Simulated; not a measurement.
# Ga2PN: the cost of one run

The runs shown are made with an electronic-structure code. PAW datasets, plane waves, zero pressure. The calculation is spin-unpolarised, and the structure need not be a phase that has been made.

## Step 1: Starting point

This is the cell as the run starts from it, not yet at rest; its lengths are not the crystal's.

Space group Cm (No. 8), monoclinic; conventional cell a = 11.035 Å, b = 3.327 Å, c = 5.763 Å, β = 100.0°, 13.02 Å³ an atom. 

Structure file:

```
N P Ga
1.0
     5.51771   -1.66365    0.00000
     5.51771    1.66365    0.00000
    -1.00322    0.00000    5.67507
N P Ga
2 2 4
Direct
  0.00000 0.00000 0.00000
  0.75000 0.75000 0.25000
  0.50000 0.50000 0.50000
  0.25000 0.25000 0.75000
  0.43750 0.43750 0.81250
  0.93750 0.93750 0.31250
  0.18750 0.18750 0.06250
  0.68750 0.68750 0.56250
```

## Step 2: Relaxing with PBE

Input file input.yaml:

```yaml
crystal:
  lattice:
    - [5.5177114838, -1.6636526085, 0.0]
    - [5.5177114838, 1.6636526085, 0.0]
    - [-1.0032202698, 0.0, 5.6750708463]
  atoms:
    - { symbol: "N", position: [0.0, 0.0, 0.0] }
    - { symbol: P, position: [0.5, 0.5, 0.5] }
    - { symbol: "N", position: [0.75, 0.75, 0.25] }
    - { symbol: P, position: [0.25, 0.25, 0.75] }
    - { symbol: Ga, position: [0.4375, 0.4375, 0.8125] }
    - { symbol: Ga, position: [0.9375, 0.9375, 0.3125] }
    - { symbol: Ga, position: [0.1875, 0.1875, 0.0625] }
    - { symbol: Ga, position: [0.6875, 0.6875, 0.5625] }
kpoints:
  mp_grid: { grid: [8, 8, 4] }
hamiltonian:
  xc: pbe
scf:
  occupations: { method: fermi_dirac, width: 0.02 }
relax:
  f_tol: 0.005
  cell: {}
```

The run is started by

```
$ dft run input.yaml --threads 4 --pin off --max-ram 6451MiB --backend cpu --events-out ev --progress --plain --runs-dir out
```

Q: Estimate wall time and peak memory on 4 threads of Arm Neoverse V1, shared host.

About 2 min, with a peak of 0.68 GiB.
